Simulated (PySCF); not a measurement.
# C6H13P: a tour of settings

Which settings matter for C6H13P (`C/C=P\CC(C)C`), and how do bad ones show?

Programs: PySCF 2.14.0, with density-fitted response routines of our own. Each step states its level of theory. These are calculated values for one molecule, in the gas phase or a continuum, unless marked as measured. Atoms count from 0, in the outputs and in this text.

## (1) The starting structure

20 atoms, charge 0, multiplicity 1; geometry from: GFN2-xTB.

Bonds of the start (Å): C0–C1 1.49, C1–P2 1.67, P2–C3 1.87, C3–C4 1.53, C4–C5 1.53, C4–C6 1.52, C0–H7 1.09, C0–H8 1.09, C0–H9 1.09, C1–H10 1.08, C3–H11 1.10, C3–H12 1.09, C4–H13 1.10, C5–H14 1.09, C5–H15 1.09, C5–H16 1.09, C6–H17 1.09, C6–H18 1.09, C6–H19 1.09.

## (2) Shielding tensors: PBE0/pcSseg-1

The job: settings as JSON, then the geometry in Å.

```
{"job": {"kind": "nmr", "xc": "PBE0", "basis": "pcSseg-1"}, "charge": 0, "multiplicity": 1}
C      3.024923     0.470934     0.416816
C      2.661575    -0.723515    -0.400557
P      1.147156    -1.199422    -0.929483
C      0.069572     0.170101    -0.249828
C     -1.419739    -0.092846    -0.473674
C     -2.233135     1.139070    -0.081693
C     -1.869498    -1.310224     0.326795
H      4.104155     0.559730     0.513055
H      2.638082     1.387383    -0.031378
H      2.597066     0.399300     1.419213
H      3.477817    -1.376648    -0.680691
H      0.360837     1.101250    -0.747013
H      0.266706     0.283470     0.819872
H     -1.583374    -0.297238    -1.538093
H     -3.295533     0.958803    -0.228641
H     -1.946213     1.999729    -0.682246
H     -2.068603     1.383185     0.966326
H     -1.268726    -2.178434     0.058802
H     -2.913762    -1.537800     0.125773
H     -1.754455    -1.126151     1.393609
```

Level: GIAO PBE0/pcSseg-1 NMR shielding, non-relativistic, gas phase.

Command:

```console
> OMP_NUM_THREADS=1 python probes_run.py task.json out
```

The driver reads the jobs from task.json and runs them one after another.

Output:

```text
coarse grid: 16200 points
cycle   1  E = -577.2208221746  dE =  5.050e-01  |g| = 4.536e-01  |ddm| = 3.862e+00
cycle   2  E = -577.1969225754  dE =  2.390e-02  |g| = 5.449e-01  |ddm| = 8.688e-01
cycle   3  E = -577.2731021785  dE = -7.618e-02  |g| = 1.153e-01  |ddm| = 5.663e-01
cycle   4  E = -577.2767168979  dE = -3.615e-03  |g| = 3.912e-02  |ddm| = 1.655e-01
cycle   5  E = -577.2771059163  dE = -3.890e-04  |g| = 1.203e-02  |ddm| = 4.917e-02
cycle   6  E = -577.2771454110  dE = -3.949e-05  |g| = 2.815e-03  |ddm| = 1.737e-02
cycle   7  E = -577.2771471347  dE = -1.724e-06  |g| = 5.965e-04  |ddm| = 2.367e-03
final grid: 149016 points
cycle   8  E = -577.3223202832  dE = -5.209e-05  |g| = 1.071e-02  |ddm| = 3.512e-02
cycle   9  E = -577.3222860315  dE =  3.425e-05  |g| = 1.538e-02  |ddm| = 2.283e-02
cycle  10  E = -577.3223480926  dE = -6.206e-05  |g| = 3.015e-03  |ddm| = 1.631e-02
cycle  11  E = -577.3223507329  dE = -2.640e-06  |g| = 4.109e-04  |ddm| = 3.439e-03
cycle  12  E = -577.3223507751  dE = -4.214e-08  |g| = 1.409e-04  |ddm| = 6.576e-04
cycle  13  E = -577.3223507800  dE = -4.898e-09  |g| = 3.517e-05  |ddm| = 1.623e-04
cycle  14  E = -577.3223507803  dE = -2.962e-10  |g| = 7.457e-06  |ddm| = 4.041e-05
converged SCF energy = -577.3223507803

GIAO shielding tensors (ppm)
atom      isotropic    diamagn.    paramagn.     s11        s22        s33       span
  0 C      165.037     249.385     -84.349    142.068    174.453    178.590     36.521
  1 C      -11.433     261.838    -273.271   -222.595     23.217    165.078    387.672
  2 P       11.784     969.078    -957.295   -359.361     -5.482    400.195    759.556
  3 C      142.803     257.920    -115.118    130.453    140.274    157.681     27.228
  4 C      156.526     245.570     -89.044    150.999    157.049    161.529     10.531
  5 C      159.432     247.043     -87.611    142.217    149.167    186.911     44.695
  6 C      162.085     248.601     -86.515    148.432    153.233    184.591     36.159
  7 H       29.402      27.715       1.688     24.891     27.829     35.487     10.595
  8 H       29.381      31.591      -2.210     24.872     29.798     33.472      8.600
  9 H       29.395      31.441      -2.046     24.957     29.005     34.223      9.266
 10 H       22.858      30.746      -7.888     17.507     22.947     28.121     10.614
 11 H       29.823      35.677      -5.854     24.524     30.766     34.180      9.656
 12 H       30.145      36.545      -6.400     25.849     30.914     33.671      7.822
 13 H       29.784      32.558      -2.775     26.527     27.880     34.945      8.418
 14 H       30.412      29.344       1.068     25.913     27.930     37.393     11.479
 15 H       30.466      30.420       0.046     26.281     28.132     36.984     10.703
 16 H       30.915      30.797       0.118     27.704     29.108     35.931      8.227
 17 H       29.907      30.686      -0.778     24.599     29.518     35.605     11.006
 18 H       30.597      29.759       0.838     26.377     27.759     37.654     11.276
 19 H       31.267      31.275      -0.007     28.234     29.161     36.408      8.174
```

Run time: 30 s. Hardware: 1 thread of Arm Neoverse V1, shared host; peak memory 0.85 GiB.

The references, computed at this level on geometries of the same kind, shield at (ppm): ¹H TMS 31.72, ¹³C TMS 186.9, ³¹P H3PO4 318.4. Their shielding less the atom's gives the shift. The references are single molecules in the gas phase, so shifts against H2O, NH3, PH3, H3PO4 or CFCl3 are not on the usual liquid scales and can be off by tens of ppm. Atoms listed in one row are averaged.

| atoms | environment | σ (ppm) | δ (ppm) | δ scaled to CDCl3 |
| --- | --- | --- | --- | --- |
| C1 | carbon double-bonded to a heavier main-group atom | -11.4 | 198.4 | 191.7 |
| C3 | sp3 CH2 bonded to P | 142.8 | 44.1 | 41.1 |
| C4 | sp3 CH | 156.5 | 30.4 | 27.8 |
| C5, C6 | methyl carbon | 160.8 | 26.2 | 23.6 |
| C0 | methyl carbon | 165.0 | 21.9 | 19.4 |
| H10 | hydrogen on a carbon double-bonded to a heavier main-group atom | 22.86 | 8.86 | 8.46 |
| H7, H8, H9 | hydrogen on a methyl carbon | 29.39 | 2.32 | 2.30 |
| H13 | hydrogen on an sp3 CH | 29.78 | 1.93 | 1.93 |
| H11, H12 | hydrogen on an sp3 CH2 bonded to P | 29.98 | 1.73 | 1.74 |
| H14, H15, H16, H17, H18, H19 | hydrogen on a methyl carbon | 30.59 | 1.12 | 1.16 |
| P2 | phosphorus bonded to 2 C | 11.8 | 306.6 | – |

The scaled column applies a straight-line fit of computed shieldings to shifts measured in CDCl3 (root-mean-square error 0.16 ppm for H, 1.9 ppm for C).

The run also stored atomic charges by several schemes (e):

| atoms | Mulliken | IAO | Hirshfeld | ESP fit |
| --- | --- | --- | --- | --- |
| C0 | -0.24 | -0.43 | -0.12 | -0.69 |
| C1 | -0.49 | -0.38 | -0.10 | 0.17 |
| P2 | 0.35 | 0.33 | 0.09 | -0.39 |
| C3 | -0.47 | -0.44 | -0.12 | 0.23 |
| C4 | -0.36 | -0.09 | -0.02 | 0.37 |
| C5, C6 | -0.21 | -0.42 | -0.12 | -0.58 |

Mayer bond orders: C0–C1 1.02, C1–P2 1.84, P2–C3 0.93, C3–C4 1.00, C4–C5 1.04, C4–C6 1.03.

## (3) TDDFT and polarisability: PBE0/def2-SVPD

The job, as its differences from that of step 2:

```diff
@@ -1,2 +1,2 @@
-{"job": {"kind": "nmr", "xc": "PBE0", "basis": "pcSseg-1"}, "charge": 0, "multiplicity": 1}
+{"job": {"kind": "uv", "xc": "PBE0", "basis": "def2-SVPD", "nstates": 6, "ntriplets": 2}, "charge": 0, "multiplicity": 1}
 C      3.024923     0.470934     0.416816
```

Method: TDDFT PBE0/def2-SVPD, vertical, gas phase, core orbitals frozen in the response.

Output:

```text
coarse grid: 16200 points
cycle   1  E = -576.9798831066  dE =  4.428e-01  |g| = 4.321e-01  |ddm| = 6.935e+00
cycle   2  E = -576.9568643519  dE =  2.302e-02  |g| = 5.242e-01  |ddm| = 1.758e+00
cycle   3  E = -577.0294453761  dE = -7.258e-02  |g| = 1.101e-01  |ddm| = 8.612e-01
cycle   4  E = -577.0327640303  dE = -3.319e-03  |g| = 3.939e-02  |ddm| = 2.228e-01
cycle   5  E = -577.0331768149  dE = -4.128e-04  |g| = 1.297e-02  |ddm| = 8.280e-02
cycle   6  E = -577.0332255259  dE = -4.871e-05  |g| = 2.502e-03  |ddm| = 2.910e-02
cycle   7  E = -577.0332270133  dE = -1.487e-06  |g| = 4.972e-04  |ddm| = 5.203e-03
final grid: 149016 points
cycle   8  E = -577.1081213672  dE = -6.446e-05  |g| = 1.041e-02  |ddm| = 1.908e-01
cycle   9  E = -577.1080876061  dE =  3.376e-05  |g| = 1.494e-02  |ddm| = 4.087e-02
cycle  10  E = -577.1081481906  dE = -6.058e-05  |g| = 2.978e-03  |ddm| = 2.348e-02
cycle  11  E = -577.1081508420  dE = -2.651e-06  |g| = 4.354e-04  |ddm| = 4.949e-03
cycle  12  E = -577.1081508914  dE = -4.942e-08  |g| = 1.488e-04  |ddm| = 1.232e-03
cycle  13  E = -577.1081508973  dE = -5.887e-09  |g| = 3.893e-05  |ddm| = 3.577e-04
cycle  14  E = -577.1081508977  dE = -3.716e-10  |g| = 8.445e-06  |ddm| = 9.414e-05
converged SCF energy = -577.1081508977

Static polarisability (au): isotropic 101.279, principal 80.151 96.447 127.238

Singlet excitations
state   eV       nm        f      main configurations
  1   4.5890    270.2   0.01018   H-1->L 0.99
  2   5.3632    231.2   0.25294   H->L 0.95
  3   6.1071    203.0   0.00093   H-2->L 0.82, H->L+1 0.11
  4   6.2922    197.0   0.00105   H->L+1 0.83, H-2->L 0.12
  5   6.7068    184.9   0.02290   H->L+2 0.74, H->L+3 0.22
  6   6.8089    182.1   0.06390   H-1->L+1 0.97

Triplet excitations (Tamm-Dancoff, eV): 2.7217 3.6957
```

Run time: 48 s. Hardware: 1 thread of Arm Neoverse V1, shared host; peak memory 0.94 GiB.

The orbitals next to the gap, with their largest atomic shares:

| orbital | eV | atoms |
| --- | --- | --- |
| HOMO−3 | -9.28 | C4 28 %, H13 17 %, C6 12 % |
| HOMO−2 | -8.89 | P2 19 %, C1 17 %, C3 15 % |
| HOMO−1 | -7.22 | P2 58 %, C3 17 %, C1 10 % |
| HOMO | -6.84 | C1 38 %, P2 36 %, C0 8 % |
| LUMO | -1.22 | P2 41 %, C1 34 %, C3 7 % |
| LUMO+1 | 0.54 | C0 12 %, C3 10 %, C5 10 % |
| LUMO+2 | 1.09 | C0 16 %, C1 16 %, H7 10 % |

With each of the 6 states as a Gaussian band of 0.4 eV half-width at 1/e, the curve within the window shown has maxima at 231 nm (ε 10,000), 182 nm (ε 3,500) L/(mol cm). Beyond the last state computed it falls off for lack of states. The curve at chosen wavelengths:

(nm, ε (L/mol/cm)): (174, 1812), (179, 3144), (185, 3304), (190, 2267), (196, 1014), (201, 596), (207, 1091), (212, 2567), (218, 5558), (223, 8249), (228, 9982), (234, 9917), (239, 8328), (245, 5703), (250, 3728), (256, 2078), (261, 1280), (266, 843), (272, 575), (277, 446), (283, 332), (288, 252), (294, 172), (299, 118), (305, 72), (310, 45)

Ground-state properties from the same run:

| property | computed |
| --- | --- |
| dipole moment (D) | 1.59 |
| polarisability (Å³) | 15.01 |
| HOMO–LUMO gap (eV) | 5.62 |
| −ε(HOMO) (eV) | 6.84 |

## (4) Shielding tensors: LC-wPBE/pcseg-1

The job, as its differences from that of step 3:

```diff
@@ -1,2 +1,2 @@
-{"job": {"kind": "uv", "xc": "PBE0", "basis": "def2-SVPD", "nstates": 6, "ntriplets": 2}, "charge": 0, "multiplicity": 1}
+{"job": {"kind": "nmr", "xc": "LC-wPBE", "basis": "pcseg-1", "pop": false}, "charge": 0, "multiplicity": 1}
 C      3.024923     0.470934     0.416816
```

Method: GIAO LC-wPBE/pcseg-1 NMR shielding, non-relativistic, gas phase.

Output:

```text
coarse grid: 16200 points
cycle   1  E = -577.3903460094  dE =  9.213e-01  |g| = 2.452e-01  |ddm| = 4.146e+00
cycle   2  E = -577.4130128630  dE = -2.267e-02  |g| = 1.236e-01  |ddm| = 4.620e-01
cycle   3  E = -577.4163573904  dE = -3.345e-03  |g| = 6.172e-02  |ddm| = 2.108e-01
cycle   4  E = -577.4175307178  dE = -1.173e-03  |g| = 1.668e-02  |ddm| = 8.505e-02
cycle   5  E = -577.4176131810  dE = -8.246e-05  |g| = 3.456e-03  |ddm| = 2.394e-02
cycle   6  E = -577.4176204302  dE = -7.249e-06  |g| = 1.488e-03  |ddm| = 1.023e-02
final grid: 149016 points
cycle   7  E = -577.4768114303  dE = -4.879e-05  |g| = 5.976e-03  |ddm| = 2.889e-02
cycle   8  E = -577.4768151138  dE = -3.684e-06  |g| = 5.446e-03  |ddm| = 1.089e-02
cycle   9  E = -577.4768226008  dE = -7.487e-06  |g| = 5.790e-04  |ddm| = 5.485e-03
cycle  10  E = -577.4768227310  dE = -1.302e-07  |g| = 4.484e-04  |ddm| = 1.096e-03
cycle  11  E = -577.4768228086  dE = -7.761e-08  |g| = 9.744e-05  |ddm| = 8.118e-04
cycle  12  E = -577.4768228167  dE = -8.079e-09  |g| = 4.452e-05  |ddm| = 3.645e-04
cycle  13  E = -577.4768228179  dE = -1.202e-09  |g| = 9.547e-06  |ddm| = 1.433e-04
cycle  14  E = -577.4768228179  dE = -5.502e-11  |g| = 2.170e-06  |ddm| = 3.031e-05
converged SCF energy = -577.4768228179

GIAO shielding tensors (ppm)
atom      isotropic    diamagn.    paramagn.     s11        s22        s33       span
  0 C      179.851     248.964     -69.113    159.644    187.064    192.845     33.200
  1 C       -0.474     258.030    -258.504   -224.583     39.443    183.720    408.303
  2 P      -11.458     970.203    -981.661   -445.083     -4.708    415.419    860.502
  3 C      158.507     257.823     -99.315    145.073    156.473    173.976     28.902
  4 C      171.496     244.954     -73.458    165.959    169.958    178.571     12.612
  5 C      173.890     246.750     -72.859    157.623    165.177    198.872     41.249
  6 C      176.509     248.341     -71.831    163.864    168.480    197.184     33.320
  7 H       29.712      27.742       1.970     25.079     27.898     36.160     11.081
  8 H       29.623      31.553      -1.930     24.915     30.208     33.747      8.832
  9 H       29.655      31.359      -1.703     25.057     29.372     34.537      9.480
 10 H       22.906      30.501      -7.595     17.072     23.138     28.508     11.437
 11 H       30.114      35.995      -5.882     24.562     31.018     34.760     10.198
 12 H       30.352      36.779      -6.427     25.718     31.090     34.248      8.530
 13 H       30.114      32.772      -2.658     26.654     28.157     35.531      8.877
 14 H       30.617      29.536       1.081     25.911     28.143     37.798     11.887
 15 H       30.664      30.443       0.221     26.266     28.356     37.371     11.104
 16 H       31.024      30.713       0.311     27.583     29.151     36.338      8.755
 17 H       30.215      30.677      -0.462     24.742     29.797     36.106     11.364
 18 H       30.767      29.941       0.826     26.327     27.909     38.065     11.738
 19 H       31.362      31.222       0.140     28.083     29.227     36.777      8.694
```

It took 43 s on 1 thread of Arm Neoverse V1, shared host; peak memory 0.85 GiB.

In short: δ C1 201.8, C3 42.8, C4 29.8, C5 26.1, H10 9.01, H7 2.26 ppm (means over like atoms).

(Continued in part 2 of 2.)
